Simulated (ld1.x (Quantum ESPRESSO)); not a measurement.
# How the radius of the f waves shapes a TM potential for Th, part 3 of 3

Aim: generate and test one potential in full, then change the radius of the f waves and see what happens to hardness, ghosts and transferability.

ld1.x (Quantum ESPRESSO) 7.5; first potential LDA (PZ), scalar-relativistic. The steps go on from the part before.

**5. Plane-wave convergence, by spherical Bessel functions**

This step uses the generator's waves and projectors in a separate script. Basis: spherical Bessel functions vanishing at 20 bohr, q² up to the cutoff; potential fixed at the reference.

All-electron valence levels (Ry): 6s -3.3195, 7s -0.3103, 6p -1.6587, 7p -0.0871, 5f -0.2239, 5d -6.6102, 6d -0.1956. The lowest levels of each channel (Ry) by cutoff; the last column sums, over occupied levels, occupation times the distance from the level at 400 Ry. A positive value at high cutoff is not a bound level.

| cutoff (Ry) | s #1 | s #2 | s #3 | p #1 | p #2 | p #3 | f #1 | d #1 | d #2 | Σ f·Δε (mRy) |
| --- | --- | --- | --- | --- | --- | --- | --- | --- | --- | --- |
| 8 | -3.4683 | -1.1246 | -0.1135 | -1.6545 | -0.0911 | 0.0493 | 0.0936 | -1.3247 | 0.0223 | 54054.2 |
| 18 | -7.2851 | -3.2785 | -0.3057 | -1.6587 | -0.1115 | 0.0411 | 0.0932 | -3.7790 | -0.0270 | 28930.1 |
| 40 | -13.2658 | -3.3113 | -0.3144 | -3.4138 | -1.6587 | -0.0868 | 0.0291 | -6.2373 | -0.1547 | 3890.4 |
| 60 | -13.6177 | -3.3176 | -0.3146 | -4.1335 | -1.6587 | -0.0880 | -0.1119 | -6.5857 | -0.1954 | 270.8 |
| 110 | -13.6333 | -3.3195 | -0.3152 | -4.1921 | -1.6587 | -0.0881 | -0.1604 | -6.6096 | -0.2008 | 11.8 |
| 120 | -13.6337 | -3.3195 | -0.3152 | -4.1932 | -1.6587 | -0.0881 | -0.1631 | -6.6101 | -0.2009 | 6.5 |
| 140 | -13.6338 | -3.3196 | -0.3153 | -4.1942 | -1.6587 | -0.0881 | -0.1688 | -6.6106 | -0.2009 | 1.0 |
| 180 | -13.6338 | -3.3197 | -0.3153 | -4.1944 | -1.6587 | -0.0881 | -0.1880 | -6.6106 | -0.2009 | 0.2 |
| 400 | -13.6339 | -3.3197 | -0.3153 | -4.1945 | -1.6587 | -0.0881 | -0.2233 | -6.6107 | -0.2009 | 0.0 |

The sum stays within 10 mRy from 120 Ry and within 1 mRy from 140 Ry. The sum leaves out empty levels, which can need more. Ghost test: ghost states, bound below the all-electron valence or empty levels of the same l: s at -185.5 eV, p at -57.1 eV.

**6. Now with radius of the f waves (bohr) = 0.98**

Contents of Th.in:

```
 &input
   title='Th', zed=90., rel=1, dft='PZ', iswitch=3,
   config='[Rn] 5f0 6d3 7s1 7p0',
   nld=4, rlderiv=3.50, eminld=-9.0, emaxld=5.0, deld=0.04
 /
 &inputp
   pseudotype=2, tm=.true., lloc=2,
   nlcc=.true.,
   file_pseudopw='Th.UPF', file_wfcaegen='ae.wfc', file_wfcncgen='nc.wfc', file_beta='beta', file_chi='chi'
 /
4
6S  1  0   2.00   0.00  1.45  1.45  0.0
6P  2  1   6.00   0.00  3.20  3.20  0.0
5F  4  3   0.00   0.00  0.98  0.98  0.0
5D  3  2  10.00   0.00  1.20  1.20  0.0
 &test
   configts(1)='5d10 5f0 6s2 6p6 6d3 7s1 7p0'
 /
```

Launch:

```bash
$ ld1.x < Th.in > Th.out
```

What the program wrote to Th.out (without the banner and most projector matrices):

```text
     Program LD1 v.7.5
     [... all-electron run as in step 2 ...]


     --------------------- Generating NC pseudopotential ---------------------

      Generating local pot.: lloc=2, matching radius rcloc =   1.2000

      Computing core charge for nlcc:

       r > 0.68 : true rho core
       r < 0.68 : rho core = a sin(br)/r    a=  55.17  b=   3.60

      Integrated core pseudo-charge :  20.74

      Wfc   6S  rcut= 1.455  Using Troullier-Martins method

      Wfc   6P  rcut= 3.239  Using Troullier-Martins method

      Wfc   5F  rcut= 0.975  Using Troullier-Martins method

     ------------------- End of pseudopotential generation -------------------

     [... all-electron run as in step 2 ...]


     Computing logarithmic derivative in   3.51296

       Warning: n=3, l=1 expected 1 nodes, found 2
       Setting wfc to zero for this iteration
       (This warning will only be printed once per wavefunction)

     Computing logarithmic derivative in   3.51296
     Computing the partial wave expansion
     R is outside the sphere for l=    0 j= 0.00
     R is outside the sphere for l=    1 j= 0.00
       no projector for channel:   2
     R is outside the sphere for l=    3 j= 0.00

     ---------------------- Testing the pseudopotential ----------------------

     Th
     scalar relativistic calculation

     atomic number is 90.00   valence charge is 22.00
     dft =PZ   lsd =0 sic =0 latt =0  beta=0.20 tr2=1.0E-14
     mesh =1289 r(mesh) =  99.50325 xmin = -7.00 dx = 0.01250

     n l     nl             e AE (Ry)        e PS (Ry)    De AE-PS (Ry)
     3 2     5D   1(10.00)       -6.61024       -6.61031        0.00007
     4 3     5F   1( 0.00)       -0.22388       -0.22342       -0.00046
     1 0     6S   1( 2.00)       -3.31951       -3.31955        0.00003
     2 1     6P   1( 6.00)       -1.65866       -1.65866       -0.00000
     4 2     6D   1( 3.00)       -0.19556       -0.20094        0.00539  !
     2 0     7S   1( 1.00)       -0.31028       -0.31526        0.00498
     3 1     7P   1( 0.00)       -0.08710       -0.08710        0.00000

     eps = 2.7E-15  iter = 18

     Etot =  -52868.423196 Ry,  -26434.211598 Ha, -719311.541899 eV
     Etotps =  -405.037235 Ry,    -202.518618 Ha,   -5510.812328 eV

     Ekin =     148.315423 Ry,      74.157711 Ha,    2017.934124 eV
     Encl =    -768.962757 Ry,    -384.481379 Ha,  -10462.271298 eV
     Ehrt =     279.359708 Ry,     139.679854 Ha,    3800.882459 eV
     Ecxc =     -86.009252 Ry,     -43.004626 Ha,   -1170.215488 eV
     (Ecc =     -47.115553 Ry,     -23.557776 Ha,    -641.039751 eV)
     Epseu=      22.259643 Ry,      11.129822 Ha,     302.857874 eV

     ---------------------- End of pseudopotential test ----------------------
```

Run time: 4.5 s. Hardware: 1 thread, shared host. This counts the later configuration tests of the new file too.

The test run was repeated on this file; only its results are given.

3 tests gave no usable energy difference (5d10 5f0 6s2 6p6 6d2 7s1 7p0; 5d10 5f0 6s2 6p6 6d1 7s2 7p1; 5d10 5f0 6s2 6p6 6d2 7s0 7p2).

The tests as a table, with energies relative to 5d10 5f0 6s2 6p6 6d3 7s1 7p0. Spin-polarised rows fill open shells by Hund's rule and count from the unpolarised reference. A star marks tests that logged a warning.

```tsv
valence configuration	charge	ΔE all-electron (eV)	error AE − PS (meV)
5d10 5f0 6s2 6p6 6d2 7s2 7p0 *	0	-1.462	-11
5d10 5f0 6s2 6p6 6d2 7s0 7p0	+2	18.113	-684
5d10 5f0 6s2 6p6 6d2.5 7s1.5 7p0	0	-0.756	-3.3
5d10 5f1 6s2 6p6 6d1 7s2 7p0	0	-1.314	-158
5d10 5f0 6s2 6p6 6d3 7s1 7p0 (spin-polarised)	0	-1.348	-357
5d10 5f0 6s2 6p6 6d2 7s2 7p0 (spin-polarised)	0	-1.815	-80
```

Against the first potential, the loose cutoff stays at 120 Ry, the largest error in the tests that it solved is -684 meV (5d10 5f0 6s2 6p6 6d2 7s0 7p0) and a bound ghost remains (s, p).

**7. Now with radius of the f waves (bohr) = 1.28**

Th.in: that of step 6 with these lines changed.

```diff
@@ -13,3 +13,3 @@
 6P  2  1   6.00   0.00  3.20  3.20  0.0
-5F  4  3   0.00   0.00  0.98  0.98  0.0
+5F  4  3   0.00   0.00  1.28  1.28  0.0
 5D  3  2  10.00   0.00  1.20  1.20  0.0
```

Launch:

```bash
$ ld1.x < Th.in > Th.out
```

Output in Th.out (without the banner and most projector matrices):

```text
     Program LD1 v.7.5
     [... all-electron run as in step 2 ...]


     --------------------- Generating NC pseudopotential ---------------------

      Generating local pot.: lloc=2, matching radius rcloc =   1.2000

      Computing core charge for nlcc:

       r > 0.68 : true rho core
       r < 0.68 : rho core = a sin(br)/r    a=  55.17  b=   3.60

      Integrated core pseudo-charge :  20.74

      Wfc   6S  rcut= 1.455  Using Troullier-Martins method

      Wfc   6P  rcut= 3.239  Using Troullier-Martins method

      Wfc   5F  rcut= 1.284  Using Troullier-Martins method

     ------------------- End of pseudopotential generation -------------------

     [... all-electron run as in step 2 ...]


     Computing logarithmic derivative in   3.51296

       Warning: n=3, l=1 expected 1 nodes, found 2
       Setting wfc to zero for this iteration
       (This warning will only be printed once per wavefunction)

     Computing logarithmic derivative in   3.51296
     Computing the partial wave expansion
     R is outside the sphere for l=    0 j= 0.00
     R is outside the sphere for l=    1 j= 0.00
       no projector for channel:   2
     R is outside the sphere for l=    3 j= 0.00

     ---------------------- Testing the pseudopotential ----------------------

     Th
     scalar relativistic calculation

     atomic number is 90.00   valence charge is 22.00
     dft =PZ   lsd =0 sic =0 latt =0  beta=0.20 tr2=1.0E-14
     mesh =1289 r(mesh) =  99.50325 xmin = -7.00 dx = 0.01250

     n l     nl             e AE (Ry)        e PS (Ry)    De AE-PS (Ry)
     3 2     5D   1(10.00)       -6.61024       -6.61031        0.00007
     4 3     5F   1( 0.00)       -0.22388       -0.22378       -0.00010
     1 0     6S   1( 2.00)       -3.31951       -3.31955        0.00003
     2 1     6P   1( 6.00)       -1.65866       -1.65866       -0.00000
     4 2     6D   1( 3.00)       -0.19556       -0.20094        0.00539  !
     2 0     7S   1( 1.00)       -0.31028       -0.31526        0.00498
     3 1     7P   1( 0.00)       -0.08710       -0.08710        0.00000

     eps = 7.3E-15  iter = 18

     Etot =  -52868.423196 Ry,  -26434.211598 Ha, -719311.541899 eV
     Etotps =  -405.037232 Ry,    -202.518616 Ha,   -5510.812287 eV

     Ekin =     148.315423 Ry,      74.157712 Ha,    2017.934132 eV
     Encl =    -768.962754 Ry,    -384.481377 Ha,  -10462.271256 eV
     Ehrt =     279.359707 Ry,     139.679853 Ha,    3800.882439 eV
     Ecxc =     -86.009252 Ry,     -43.004626 Ha,   -1170.215485 eV
     (Ecc =     -47.115553 Ry,     -23.557776 Ha,    -641.039751 eV)
     Epseu=      22.259644 Ry,      11.129822 Ha,     302.857882 eV

     ---------------------- End of pseudopotential test ----------------------
```

Wall time 4.5 s (1 thread, shared host). This counts the later configuration tests of the new file too.

The new file went through the configuration test as well (its log is not shown).

3 tests gave no usable energy difference (5d10 5f0 6s2 6p6 6d2 7s1 7p0; 5d10 5f0 6s2 6p6 6d1 7s2 7p1; 5d10 5f0 6s2 6p6 6d2 7s0 7p2).

Energies count from the reference configuration 5d10 5f0 6s2 6p6 6d3 7s1 7p0; the error is all-electron less pseudo. Spin-polarised rows fill open shells by Hund's rule and count from the unpolarised reference. A star marks tests that logged a warning.

| valence configuration | charge | ΔE all-electron (eV) | error AE − PS (meV) |
| --- | --- | --- | --- |
| 5d10 5f0 6s2 6p6 6d2 7s2 7p0 * | 0 | -1.462 | -11 |
| 5d10 5f0 6s2 6p6 6d2 7s0 7p0 | +2 | 18.113 | -684 |
| 5d10 5f0 6s2 6p6 6d2.5 7s1.5 7p0 | 0 | -0.756 | -3.3 |
| 5d10 5f1 6s2 6p6 6d1 7s2 7p0 | 0 | -1.314 | -152 |
| 5d10 5f0 6s2 6p6 6d3 7s1 7p0 (spin-polarised) | 0 | -1.348 | -357 |
| 5d10 5f0 6s2 6p6 6d2 7s2 7p0 (spin-polarised) | 0 | -1.815 | -80 |

With this change the loose cutoff stays at 120 Ry, the largest error in the tests that it solved is -684 meV (5d10 5f0 6s2 6p6 6d2 7s0 7p0) and a bound ghost remains (s, p).

**8. All runs side by side**

The summary covers parts 1 to 3.

Cutoffs, loose and tight: the cutoffs (Ry, on a coarse ladder) from which the occupation-weighted sum of valence levels, in a spherical-Bessel basis at the reference potential, stays within 10 and 1 mRy of its value at 400 Ry; empty and scattering waves don't count. The number of plane waves in a given cell goes as the cutoff to the power 3/2; it is given for the loose cutoff, relative to the first potential. Test errors are all-electron less pseudo. The phase difference is the largest within 1 Ry of zero, over the channels with partial waves.

```csv
radius of the f waves (bohr),outcome,"cutoff, loose","cutoff, tight","plane waves, relative",bound ghosts,largest test error (meV),phase difference near zero (rad)
0.88 (first),generated,120 Ry,140 Ry,1.00,"s, p",-684 (3 tests unsolved),0.052
0.98,generated,120 Ry,140 Ry,1.00,"s, p",-684 (3 tests unsolved),0.052
1.28,generated,120 Ry,140 Ry,1.00,"s, p",-684 (3 tests unsolved),0.052
```

**Reading.** The loose cutoff is 120 Ry at 0.88, 120 Ry at 0.98 and 120 Ry at 1.28. The f channel is empty in the reference atom, so the loose and tight cutoffs don't see it. Every potential shown has a bound ghost; this setting does not remove it.

The first potential by itself. It has a bound ghost (s, p), a state that the atom doesn't have, and that rules the file out. Already in the reference configuration the 6d level is off by 73 meV; it has no partial wave or projector of its own. By total energies transferability is poor: the largest error is 684 meV on 18.1 eV, for 5d10 5f0 6s2 6p6 6d2 7s0 7p0.
